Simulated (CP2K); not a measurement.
# C2H5BBrP (SMILES C=CB(P)Br): GFN0-xTB, part 2 of 2

CP2K 2026.2.

## (3) The distorted shape

Contents of molecule.xyz:

```xyz
10

C     -0.916972     0.347954     1.606282
C     -0.067052    -0.156239     0.556108
B      0.215537     0.413784    -0.669067
P      1.104382    -0.446532    -2.237543
Br    -0.554848     2.080894    -1.076451
H     -1.003693    -0.108149     2.637089
H     -1.257799     1.281340     1.555051
H      0.188264    -1.206409     0.718989
H      0.247880    -1.669409    -1.974956
H      1.987130    -0.829701    -1.247195
```

Contents of mol.inp:

```
&GLOBAL
   PROJECT_NAME mol
   RUN_TYPE ENERGY_FORCE
   PRINT_LEVEL MEDIUM
&END GLOBAL
&FORCE_EVAL
   METHOD QS
   &DFT
      &QS
         METHOD XTB
         EPS_DEFAULT 1.0E-10
         &XTB
            GFN_TYPE 0
            CHECK_ATOMIC_CHARGES F
         &END XTB
      &END QS
      &POISSON
         PERIODIC NONE
         POISSON_SOLVER ANALYTIC
      &END POISSON
      &SCF
         SCF_GUESS ATOMIC
         EPS_SCF 1.0E-07
         MAX_SCF 150
         ADDED_MOS 4
         &DIAGONALIZATION
            ALGORITHM STANDARD
         &END DIAGONALIZATION
         &MIXING
            METHOD DIRECT_P_MIXING
            ALPHA 0.4
         &END MIXING
         &SMEAR ON
            METHOD FERMI_DIRAC
            ELECTRONIC_TEMPERATURE [K] 300
         &END SMEAR
      &END SCF
      # extra output
      &PRINT
         &MOMENTS
            PERIODIC F
            REFERENCE COM
            MAX_MOMENT 1
         &END MOMENTS
         &MO ON
            ENERGIES T
            OCCUPATION_NUMBERS T
            NDIGITS 6
            &EACH
               QS_SCF 0
            &END EACH
            ADD_LAST NUMERIC
         &END MO
         &HIRSHFELD OFF
         &END HIRSHFELD
      &END PRINT
   &END DFT
   # atoms, cell and kinds
   &SUBSYS
      # box in angstrom
      &CELL
         ABC 15.2 15.8 16.9
         PERIODIC NONE
      &END CELL
      &TOPOLOGY
         COORD_FILE_NAME molecule.xyz
         COORD_FILE_FORMAT XYZ
         &CENTER_COORDINATES
         &END CENTER_COORDINATES
      &END TOPOLOGY
   &END SUBSYS
   # extra output
   &PRINT
      &FORCES ON
      &END FORCES
   &END PRINT
&END FORCE_EVAL
```

The run is started by

```sh
OMP_NUM_THREADS=1 cp2k.psmp -i mol.inp > mol.out 2>&1
```

Standard output:

```text
CP2K| version string:                                       CP2K version 2026.2
 CP2K| Input file name                                                   mol.inp

 GLOBAL| Basis set file name                                           BASIS_SET
 GLOBAL| Potential file name                                           POTENTIAL
 GLOBAL| Coordinate file name                                       molecule.xyz
 GLOBAL| Method name                                                        CP2K
 GLOBAL| Project name                                                        mol
 GLOBAL| Run type                                                   ENERGY_FORCE
 GLOBAL| FFT library                                                       FFTW3
 GLOBAL| Diagonalization library                                       ScaLAPACK
 GLOBAL| Global print level                                               MEDIUM
 GLOBAL| Total number of message passing processes                             1
 GLOBAL| Number of threads for this process                                    1
 GLOBAL| CPU model name                                                  UNKNOWN

 CELL| Volume [angstrom^3]:                                          4058.704000
 CELL| Vector a [angstrom]:      15.200     0.000     0.000   |a| =    15.200000
 CELL| Vector b [angstrom]:       0.000    15.800     0.000   |b| =    15.800000
 CELL| Vector c [angstrom]:       0.000     0.000    16.900   |c| =    16.900000
 CELL| Angle (b,c), alpha [degree]:                                    90.000000
 CELL| Angle (a,c), beta  [degree]:                                    90.000000
 CELL| Angle (a,b), gamma [degree]:                                    90.000000
 CELL| Numerically orthorhombic:                                             YES
 CELL| Periodicity                                                          NONE

 GENERATE|  Preliminary Number of Bonds generated:                             0
 GENERATE|  Achieved consistency in connectivity generation.

 xTB| Parameter file                                             xTB0_parameters
 xTB| Basis expansion STO-NG                                                   6
 xTB| Basis expansion STO-NG for Hydrogen                                      4
 xTB| Repulsive pair potential accuracy                               0.1000E-09
 xTB| Repulsive enhancement factor                                     -0.090000
 xTB| Halogen interaction potential                                            T
 xTB| Halogen interaction potential cutoff radius                         20.000
 xTB| Nonbonded interactions                                                   F
 xTB| vdW potential type:                                                  DFTD4
 xTB| D4 Dispersion: Parameter                                         dftd3.dat
 xTB| Huckel constants ks kp kd                        2.000     2.487     2.270
 xTB| Huckel constants ksp k2sh                                  2.243     1.124
 xTB| Mataga-Nishimoto exponent                                            2.000
 xTB| Repulsion potential exponent                                         1.500
 xTB| Coordination number scaling kcn(s) kcn(p) kc     0.006    -0.003    -0.005
 xTB| Electronegativity scaling                                            0.000
 xTB| Halogen potential scaling kxr kx2                          1.300     0.440
 xTB| SCC mixer:                                                       NONE
 xTB| tblite accuracy:                                                 1.000E+00
 xTB| tblite SCC mixer damping:                                            0.400
 xTB| tblite SCC mixer iterations:                                           250
 xTB| tblite SCC mixer memory:                                               250
 xTB| tblite SCC mixer solver:                                         GVD
 xTB| tblite SCC mixer omega0:                                         1.000E-02
 xTB| tblite SCC mixer min weight:                                     1.000E+00
 xTB| tblite SCC mixer max weight:                                     1.000E+05
 xTB| tblite SCC mixer weight factor:                                  1.000E-02

 vdW POTENTIAL|                                                   Pair Potential
 vdW POTENTIAL|          DFT-D4(Version 4.0)
 vdW POTENTIAL|          see
 vdW POTENTIAL|          E. Caldeweyher et al, PCCP 22: 8499 (2020)
 vdW POTENTIAL|          E. Caldeweyher et al, JCP 150: 154122 (2019)
 vdW POTENTIAL|          E. Caldeweyher et al, JCP 147: 034112 (2017)

 ATOMIC KIND INFORMATION

  1. Atomic kind: C                                     Number of atoms:       2

     Orbital Basis Set                                             Carbon_STO-6G

       Number of orbital shell sets:                                           2
       Number of orbital shells:                                               2
       Number of primitive Cartesian functions:                               12
       Number of Cartesian basis functions:                                    4
       Number of spherical basis functions:                                    4
       Norm type:                                                              2

     AE Potential information for                                         Carbon
       Gaussian exponent of the core charge distribution:               3.373250
       Electronic configuration (s p d ...):                       2   2   0   0

  2. Atomic kind: B                                     Number of atoms:       1

     Orbital Basis Set                                              Boron_STO-6G

       Number of orbital shell sets:                                           2
       Number of orbital shells:                                               2
       Number of primitive Cartesian functions:                               12
       Number of Cartesian basis functions:                                    4
       Number of spherical basis functions:                                    4
       Norm type:                                                              2

     AE Potential information for                                          Boron
       Gaussian exponent of the core charge distribution:               2.974420
       Electronic configuration (s p d ...):                       2   1   0   0

  3. Atomic kind: P                                     Number of atoms:       1

     Orbital Basis Set                                         Phosphorus_STO-6G

       Number of orbital shell sets:                                           3
       Number of orbital shells:                                               3
       Number of primitive Cartesian functions:                               18
       Number of Cartesian basis functions:                                   10
       Number of spherical basis functions:                                    9
       Norm type:                                                              2

     AE Potential information for                                     Phosphorus
       Gaussian exponent of the core charge distribution:               1.779993
       Electronic configuration (s p d ...):                       2   3   0   0

  4. Atomic kind: Br                                    Number of atoms:       1

     Orbital Basis Set                                            Bromine_STO-6G

       Number of orbital shell sets:                                           3
       Number of orbital shells:                                               3
       Number of primitive Cartesian functions:                               18
       Number of Cartesian basis functions:                                   10
       Number of spherical basis functions:                                    9
       Norm type:                                                              2

     AE Potential information for                                        Bromine
       Gaussian exponent of the core charge distribution:               1.538935
       Electronic configuration (s p d ...):                       2   5   0   0

  5. Atomic kind: H                                     Number of atoms:       5

     Orbital Basis Set                                           Hydrogen_STO-4G

       Number of orbital shell sets:                                           2
       Number of orbital shells:                                               2
       Number of primitive Cartesian functions:                               16
       Number of Cartesian basis functions:                                    2
       Number of spherical basis functions:                                    2
       Norm type:                                                              2

     AE Potential information for                                       Hydrogen
       Gaussian exponent of the core charge distribution:              12.500000
       Electronic configuration (s p d ...):                       1   0   0   0

 MOLECULE KIND INFORMATION

 All atoms are their own molecule, skipping detailed information

 TOTAL NUMBERS AND MAXIMUM NUMBERS

  Total number of            - Atomic kinds:                                   5
                             - Atoms:                                         10
                             - Shell sets:                                    22
                             - Shells:                                        22
                             - Primitive Cartesian functions:                152
                             - Cartesian basis functions:                     42
                             - Spherical basis functions:                     40

  Maximum angular momentum of the orbital basis functions:                     2

 MODULE QUICKSTEP: ATOMIC COORDINATES IN ANGSTROM

   Atom Kind Element         X             Y             Z       Z(eff)     Mass
      1    1 C     6      6.318363      8.042212      9.856509   4.0000  12.0107
      2    1 C     6      7.168283      7.538019      8.806335   4.0000  12.0107
      3    2 B     5      7.450871      8.108042      7.581160   3.0000  10.8110
[... 6 lines of this table left out ...]
     10    5 H     1      9.222465      6.864557      7.003032   1.0000   1.0079

                        added MOs                                         4    0
                        --------------------------------------------------------
                        Smear method:                                FERMI_DIRAC
                        Electronic temperature [K]:                        300.0
                        Electronic temperature [a.u.]:                  9.50E-04
                        Accuracy threshold:                             1.00E-10
                        --------------------------------------------------------
                        No outer SCF

 PW_GRID| Information for grid number                                          1
 PW_GRID| Cutoff [a.u.]                                                      1.0
 PW_GRID| spherical cutoff:                                                   NO
 PW_GRID|   Bounds   1             -7       7                Points:          15
 PW_GRID|   Bounds   2             -7       7                Points:          15
 PW_GRID|   Bounds   3             -7       7                Points:          15
 PW_GRID| Volume element (a.u.^3)   8.115         Volume (a.u.^3)     27389.4926
 PW_GRID| Grid span                                                    FULLSPACE

 POISSON| Solver                                                        ANALYTIC
 POISSON| Periodicity                                                       NONE

 EEQ| Molecular solver time[s]                                             0.000

 Extrapolation method: initial_guess

 Number of electrons:                                                         28
 Number of occupied orbitals:                                                 14
 Number of molecular orbitals:                                                18

 Number of orbital functions:                                                 40
 Number of independent orbital functions:                                     40

 MO| EIGENVALUES AND OCCUPATION NUMBERS
 MO|
 MO|  Index      Eigenvalue [a.u.]        Eigenvalue [eV]             Occupation
 MO|      1              -0.730812             -19.886411               2.000000
 MO|      2              -0.630942             -17.168800               2.000000
 MO|      3              -0.621207             -16.903913               2.000000
[... 14 lines of this table left out ...]
 MO|     18              -0.183657              -4.997559               0.000000
 MO| Sum:                                                              28.000000
 MO| E(Fermi):           -0.355958 a.u.         -9.686097 eV
 MO| Band gap:            0.069192 a.u.          1.882810 eV

 Diagonalization                       Time:      0.00            -14.3253099869
  Core Hamiltonian energy:                                    -14.45999101926222
  Repulsive potential energy:                                   0.17068915042471
  SRB Correction energy:                                       -0.00804319780533
  Charge equilibration energy:                                 -0.03285816593869
  Dispersion energy:                                           -0.00314995209217
  Electronic entropic energy:                                  -0.00000000000000
  Fermi energy:                                                -0.35595751412540

  Total energy:                                               -14.32530998686837

 MULLIKEN POPULATION ANALYSIS

  # Atom   Element   Kind        Atomic population                    Net charge
       1     C          1                 3.783498                      0.216502
       2     C          1                 4.267802                     -0.267802
       3     B          2                 2.179837                      0.820163
[... 6 lines of this table left out ...]
      10     H          5                 1.073743                     -0.073743
 # Total charge                          28.000000                     -0.000000

 TB_DIPOLE| Dipole type                                             non-periodic
 TB_DIPOLE| Ref. Point [Bohr]      13.42894382      16.50390977      13.89991855
 TB_DIPOLE| Moment [a.u.]          -0.05344774      -0.06262875       0.98518933
 TB_DIPOLE| Moment [Debye]         -0.13585058      -0.15918639       2.50410127
 TB_DIPOLE| Derivative [a.u.]       0.00000000       0.00000000       0.00000000

 MO| EIGENVALUES AND OCCUPATION NUMBERS
 MO|
 MO|  Index      Eigenvalue [a.u.]        Eigenvalue [eV]             Occupation
 MO|      1              -0.730812             -19.886411               2.000000
 MO|      2              -0.630942             -17.168800               2.000000
 MO|      3              -0.621207             -16.903913               2.000000
[... 14 lines of this table left out ...]
 MO|     18              -0.183657              -4.997559               0.000000
 MO| Sum:                                                              28.000000
 MO| E(Fermi):           -0.355958 a.u.         -9.686097 eV
 MO| Band gap:            0.069192 a.u.          1.882810 eV

 EEQ| Molecular solver time[s]                                             0.000
 EEQ| Molecular solver time[s]                                             0.000

 ENERGY| Total FORCE_EVAL ( QS ) energy [hartree]            -14.325309986868367

 FORCES| Atomic forces [hartree/bohr]
 FORCES|   Atom     x               y               z               |f|
 FORCES|      1  7.97411590E-02 -9.15872938E-02 -2.41125463E-02   1.23807511E-01
 FORCES|      2 -6.79411059E-02 -4.69529249E-02  1.56035011E-01   1.76543184E-01
 FORCES|      3  1.45416679E-02  4.05174324E-02 -1.06090327E-01   1.14491396E-01
[... 7 lines of this table left out ...]
 FORCES| Sum     3.26128013E-16  7.45931095E-16  1.13407547E-16
 FORCES| Total atomic force                                       8.21969556E-16

 MEMORY| Estimated peak process memory [MiB]                                 141

 -------------------------------------------------------------------------------
 ----                             MULTIGRID INFO                            ----
 -------------------------------------------------------------------------------
 total grid count     :          5852              cutoff [a.u.]            1.00

 -------------------------------------------------------------------------------
 -                                                                             -
 -                                T I M I N G                                  -
 -                                                                             -
 -------------------------------------------------------------------------------
 SUBROUTINE                       CALLS  ASD         SELF TIME        TOTAL TIME
                                MAXIMUM       AVERAGE  MAXIMUM  AVERAGE  MAXIMUM
 CP2K                                 1  1.0    0.004    0.004    0.039    0.039
 qs_init_subsys                       1  2.0    0.004    0.004    0.018    0.018
 qs_forces                            1  2.0    0.000    0.000    0.013    0.013
 qs_energies                          1  3.0    0.000    0.000    0.009    0.009
 parser_read_line                  1354  3.0    0.001    0.001    0.009    0.009
 parser_read_line_low                 6  4.5    0.008    0.008    0.008    0.008
 build_gfn0_xtb_matrices              2  4.0    0.004    0.004    0.005    0.005
 qs_env_setup                         1  3.0    0.000    0.000    0.003    0.003
 qs_energies_init_hamiltonians        1  4.0    0.000    0.000    0.003    0.003
 qs_env_rebuild_pw_env                3  3.7    0.000    0.000    0.003    0.003
 pw_env_rebuild                       1  5.0    0.000    0.000    0.003    0.003
 cp_dbcsr_plus_fm_fm_t                3  7.0    0.000    0.000    0.003    0.003
 topology_control                     1  2.0    0.000    0.000    0.003    0.003
 init_scf_run                         1  4.0    0.000    0.000    0.003    0.003
 compute_max_radius                   1  6.0    0.002    0.002    0.002    0.002
 -------------------------------------------------------------------------------

 -------------------------------------------------------------------------------
```

Wall time 0.42 s (1 thread of Arm Neoverse N1, shared host); peak memory 0.14 GiB.

## (4) Summary of results

What follows sums up all 2 parts.

Level: GFN0-xTB.

| quantity | value |
| --- | --- |
| first shape: total energy | -14.37410 Eh |
| first shape: dipole moment (from atomic charges alone) | 1.03 D |
| first shape: HOMO energy | -10.73 eV |
| first shape: LUMO energy | -8.11 eV |
| first shape: HOMO–LUMO gap | 2.61 eV |
| first shape: dispersion energy | -8.24 kJ/mol |
| first shape: largest force on an atom | 0.734 eV/Å |
| distorted shape: total energy | -14.32531 Eh |
| distorted shape: dipole moment (from atomic charges alone) | 2.51 D |
| distorted shape: HOMO energy | -10.67 eV |
| distorted shape: LUMO energy | -8.79 eV |
| distorted shape: HOMO–LUMO gap | 1.88 eV |
| distorted shape: dispersion energy | -8.27 kJ/mol |
| distorted shape: largest force on an atom | 9.078 eV/Å |
| energy change with the atoms displaced | 1.328 eV |

What this shows: With the atoms displaced the energy rises by 1.33 eV (128 kJ/mol). The first shape isn't relaxed at this level, so the change isn't measured from a minimum. The largest force (first shape) is 0.73 eV/Å: the shape isn't a stationary point for this species at this level. The dipole (first shape) comes from point charges on the atoms alone, without atomic dipoles, so it is partial. The dipole (distorted shape) comes from point charges on the atoms alone, without atomic dipoles, so it is partial.
